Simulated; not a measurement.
# Cd3F2: one candidate structure, part 3 of 3

Aim: relax Cd3F2 from this start, anti-corundum type (R-3c, No. 167), and see where it ends.

DFT PBE, scalar-relativistic, plane waves, PAW. Earlier steps stand in the parts before.

## (4) Second relaxation, mesh chosen anew

The input, input.yaml:

```yaml
crystal:
  lattice:
    - [2.6655256945, 1.5389419772, 8.0842787822]
    - [-2.6655256945, 1.5389419772, 8.0842787822]
    - [0.0, -3.0778839546, 8.0842787821]
  atoms:
    - { symbol: Cd, position: [0.1195427419, 0.3804572581, 0.75] }
    - { symbol: Cd, position: [0.75, 0.1195427419, 0.3804572581] }
    - { symbol: Cd, position: [0.3804572581, 0.75, 0.1195427419] }
    - { symbol: Cd, position: [0.8804572581, 0.6195427419, 0.25] }
    - { symbol: Cd, position: [0.25, 0.8804572581, 0.6195427419] }
    - { symbol: Cd, position: [0.6195427419, 0.25, 0.8804572581] }
    - { symbol: F, position: [0.805536712, 0.805536712, 0.805536712] }
    - { symbol: F, position: [0.694463288, 0.694463288, 0.694463288] }
    - { symbol: F, position: [0.194463288, 0.194463288, 0.194463288] }
    - { symbol: F, position: [0.305536712, 0.305536712, 0.305536712] }
basis:
  ecutwfc: 420
kpoints:
  mp_grid: { grid: [12, 12, 12] }
hamiltonian:
  xc: pbe
scf:
  occupations: { method: gaussian, width: 0.1 }
output:
  forces: true
  stress: true
  eigenvalues: true
relax:
  adjacent_minimum: "off"
  f_tol: 0.01
  max_steps: 80
  cell: { stress_tol: 0.05 }
```

On the command line:

```
> dft run input.yaml --threads 1 --pin off --max-ram 2560MiB --backend cpu --events-out ev --progress --plain --runs-dir out
```

Standard output:

```text
Warning: RAYON_NUM_THREADS=1 ignored (pool sized by the plan → 1); use --threads N
basis.fft_grid_basis auto: the FFT boxes are laid along the combinations [[1, 0, -1], [0, 1, -1], [0, 0, 1]] of the cell's own vectors, 5.331, 5.331 and 8.650 Å long. The dense box has 36×36×60 points. Along the cell's own vectors, as sized, it would have 60×60×60, 2.78 times as many. Of the 12 symmetry operations that the crystal satisfies within crystal.symmetry.tolerance (time reversal apart; of a slab, those that keep its plane) the dense box along the cell's own vectors carries 12, and the one as laid loses 8 of those. basis.fft_grid_basis: typed keeps the cell's own vectors: state it where this run's energies or levels are differenced outside the engine with another run's, or held beside a run that keeps those vectors.
Engine: dft, aarch64-unknown-linux-gnu
Pseudopotentials: kind: paw
Pseudopotential: Cd, paw, valence charge 20, recommended cutoff 420 eV (normal), Cd.paw
Pseudopotential: F, paw, valence charge 7, recommended cutoff 420 eV (normal), F.paw
Functional definition: PBE
  parameter kappa = 0.804
  parameter beta = 0.06672455060314922
  exchange = pbe_x(kappa = kappa, mu = beta*pi^2/3)
  correlation = pbe_c(beta = beta)
Crystal: 10 atoms, lattice volume = 198.975 Å³
Basis set: ecut = 420 eV, 3867 PW (Γ), FFT grids on a1−a3, a2−a3, a3, exchange–correlation on 72×72×120 points (8 copies of the dense FFT grid, shifted against one another)
Bands: 89, of which v1, the nominal top of the filled ones, is band 74 counted from 1 (73 counted from 0)
Symmetry: 12 space group operations
Space group: R-3c (ITA 167), of the structure as read, at distance tolerance 5.8e-5 Å
k-points: 189 of 1728
Non-local potential: Cd, projectors of the file, l = 0: 3, l = 1: 2, l = 2: 2, l = 3: 1
Non-local potential: F, projectors of the file, l = 0: 2, l = 1: 2, l = 2: 1
PAW form: soft (Blöchl's): semilocal exchange-correlation on the pseudo side does not see the compensation charge
PAW one-centre angular grid: Cd, 590 points (default); XC on 64 Gauss nodes
PAW one-centre angular grid: F, 110 points (default); XC on 64 Gauss nodes
Initial density: superposition of atomic densities (neutral atoms: chi_scale 0, normalization atom), corrected by the library's trained network
Initial wavefunctions: pseudopotential atomic-orbital guess
Functional: x = pbe(κ = 0.804, μ = 0.2195149727645171), c = pbe(β = 0.06672455060314922)
SCF iter   1: F=—  HF=-52760.805794 eV  |F-HF|=—  |Δ(HF+E_count)|=         —  Δρ=3.03e-3  dr2=2.25e-2  ethr=1.77e-3  ⟨swp⟩=5.3  Hψ=56598  notcnv=0  defer=280
preconditioner: auto → LDOS  [metal: Δε(μ)=0.006 eV  Ē_g=13.304 eV  σ=0.100 eV  W_gap=0.04  n_scr=60 (ndim 8)  ℏωp=26.3 eV  f_vac=0.144  D(μ)=2.21/eV (n_scr^D=8)  β→1.0]
SCF iter   2: F=—  HF=-52760.807147 eV  |F-HF|=—  |Δ(HF+E_count)|=   1.35e-3  Δρ=2.38e-3  dr2=6.26e-3  ethr=1.52e-5  ⟨swp⟩=2.0  Hψ=28913  notcnv=0  defer=406
SCF iter   3: F=—  HF=-52760.806146 eV  |F-HF|=—  |Δ(HF+E_count)|=   1.00e-3  Δρ=1.04e-3  dr2=1.38e-3  ethr=4.23e-6  ⟨swp⟩=2.0  Hψ=24709  notcnv=0  defer=406
SCF iter   4: F=—  HF=-52760.805871 eV  |F-HF|=—  |Δ(HF+E_count)|=   2.75e-4  Δρ=2.85e-4  dr2=1.15e-4  ethr=9.36e-7  ⟨swp⟩=2.0  Hψ=23945  notcnv=0  defer=406
SCF iter   5: F=—  HF=-52760.805851 eV  |F-HF|=—  |Δ(HF+E_count)|=   1.94e-5  Δρ=5.28e-5  dr2=3.92e-6  ethr=7.80e-8  ⟨swp⟩=2.0  Hψ=24244  notcnv=0  defer=406
SCF iter   6: F=—  HF=-52760.805982 eV  |F-HF|=—  |Δ(HF+E_count)|=   1.31e-4  Δρ=6.87e-6  dr2=7.35e-8  ethr=6.76e-11  ⟨swp⟩=8.8  Hψ=85324  notcnv=0
SCF iter   7: F=-52760.805982 eV  HF=-52760.805982 eV  |F-HF|=7.71e-10  |Δ(HF+E_count)|=   4.52e-8  Δρ=2.43e-6  dr2=9.98e-9  ethr=4.96e-11  ⟨swp⟩=2.0  Hψ=55353  notcnv=0
SCF 1 converged in 7 iterations: F = -52760.805982 eV  dr2 = 9.98e-9
relax step   1: F+E_penalty+E_count = -52760.80598209 eV  Δ(F+E_penalty+E_count) = +0.000e0 eV  max|allowed force component| = 1.472e-2 eV/Å  Δτ_max = 0.0000 Å  P = +0.014 GPa  Ω = 198.975 Å³  (7 SCF iters, dr2 threshold 1.00e-7 eV, accepted)
Crystal: 10 atoms, lattice volume = 199.102 Å³
Initial density: handed on by an earlier stage of this run
Initial wavefunctions: those handed on with the density
iter 1 solved again at ethr=2.62e-6 eV; its pass at ethr=3.10e-3 eV (dr2=3.88e-3 eV) is discarded
SCF iter   1: F=—  HF=-52760.807310 eV  |F-HF|=—  |Δ(HF+E_count)|=         —  Δρ=1.65e-3  dr2=4.30e-3  ethr=2.62e-6  ⟨swp⟩=2.3  Hψ=61879  notcnv=0
preconditioner: auto → LDOS  [metal: Δε(μ)=0.006 eV  Ē_g=13.328 eV  σ=0.100 eV  W_gap=0.03  n_scr=60 (ndim 8)  ℏωp=26.3 eV  f_vac=0.148  D(μ)=2.21/eV (n_scr^D=8)  β→1.0]
SCF iter   2: F=—  HF=-52760.806855 eV  |F-HF|=—  |Δ(HF+E_count)|=   4.55e-4  Δρ=1.34e-3  dr2=3.43e-3  ethr=2.62e-6  ⟨swp⟩=2.0  Hψ=26270  notcnv=0
[... 2 lines left out ...]
SCF iter   5: F=—  HF=-52760.805712 eV  |F-HF|=—  |Δ(HF+E_count)|=   1.55e-4  Δρ=1.55e-5  dr2=2.78e-7  ethr=1.68e-9  ⟨swp⟩=2.0  Hψ=25558  notcnv=0
SCF iter   6: F=-52760.805712 eV  HF=-52760.805712 eV  |F-HF|=3.85e-9  |Δ(HF+E_count)|=   2.41e-8  Δρ=2.59e-6  dr2=7.51e-9  ethr=1.38e-11  ⟨swp⟩=2.6  Hψ=59986  notcnv=0
SCF 2 converged in 6 iterations: F = -52760.805712 eV  dr2 = 7.51e-9
relax step   2: F+E_penalty+E_count = -52760.80571225 eV  Δ(F+E_penalty+E_count) = +2.698e-4 eV  max|allowed force component| = 1.730e-2 eV/Å  Δτ_max = 0.0075 Å  P = -0.008 GPa  Ω = 199.102 Å³  energy of the carried Pulay correction = -2.308e-4 eV  (6 SCF iters, dr2 threshold 2.05e-8 eV, rejected (line search))
Crystal: 10 atoms, lattice volume = 199.078 Å³
iter 1 solved again at ethr=1.25e-6 eV; its pass at ethr=3.10e-3 eV (dr2=1.86e-3 eV) is discarded
SCF iter   1: F=—  HF=-52760.806767 eV  |F-HF|=—  |Δ(HF+E_count)|=         —  Δρ=1.15e-3  dr2=2.01e-3  ethr=1.25e-6  ⟨swp⟩=2.0  Hψ=52970  notcnv=0
preconditioner: auto → LDOS  [metal: Δε(μ)=0.004 eV  Ē_g=13.319 eV  σ=0.100 eV  W_gap=0.02  n_scr=60 (ndim 8)  ℏωp=26.3 eV  f_vac=0.148  D(μ)=2.22/eV (n_scr^D=8)  β→1.0]
SCF iter   2: F=—  HF=-52760.806521 eV  |F-HF|=—  |Δ(HF+E_count)|=   2.46e-4  Δρ=9.25e-4  dr2=1.57e-3  ethr=1.25e-6  ⟨swp⟩=2.0  Hψ=26269  notcnv=0
SCF iter   3: F=—  HF=-52760.805968 eV  |F-HF|=—  |Δ(HF+E_count)|=   5.53e-4  Δρ=1.43e-4  dr2=1.76e-5  ethr=1.06e-6  ⟨swp⟩=2.0  Hψ=26264  notcnv=0
SCF iter   4: F=—  HF=-52760.805916 eV  |F-HF|=—  |Δ(HF+E_count)|=   5.18e-5  Δρ=3.07e-5  dr2=9.14e-7  ethr=1.19e-8  ⟨swp⟩=2.0  Hψ=26249  notcnv=0
SCF iter   5: F=—  HF=-52760.806074 eV  |F-HF|=—  |Δ(HF+E_count)|=   1.58e-4  Δρ=1.07e-5  dr2=1.35e-7  ethr=6.18e-10  ⟨swp⟩=2.0  Hψ=28755  notcnv=0
SCF iter   6: F=—  HF=-52760.806074 eV  |F-HF|=—  |Δ(HF+E_count)|=   1.87e-8  Δρ=1.55e-6  dr2=2.61e-9  ethr=9.13e-11  ⟨swp⟩=2.0  Hψ=25495  notcnv=0
SCF iter   7: F=—  HF=-52760.806074 eV  |F-HF|=—  |Δ(HF+E_count)|=   2.00e-9  Δρ=5.64e-7  dr2=3.11e-10  ethr=1.77e-12  ⟨swp⟩=2.0  Hψ=26272  notcnv=0
```

Wall time 19 min (1 thread of Arm Neoverse N1, shared host).

The run hit its time limit, so its numbers aren't used.

## (5) Results

The summary covers parts 1 to 3. Changes of volume or cell count from the first structure of part 1.

Formation energies count from the elements, computed with the same settings in runs not shown here.

```
                          quantity                                                                        value
               cell (conventional)  a = 5.331 Å, b = 5.331 Å, c = 24.253 Å, α = 90.00°, β = 90.00°, γ = 120.00°
                       space group                                                               R-3c (No. 167)
                            volume                                                                19.90 Å³/atom
                   gap on the mesh                                                                 none (metal)
formation energy from the elements                                                               -1.171 eV/atom
```

In words: The space group stayed R-3c, and from the first guess the volume went from 18.89 to 19.90 Å³/atom. With -1.17 eV/atom it lies under the elements, which doesn't yet make it stable against other compounds of them. Spin polarisation is off in the runs that give these values; a magnetic solution could lie lower.
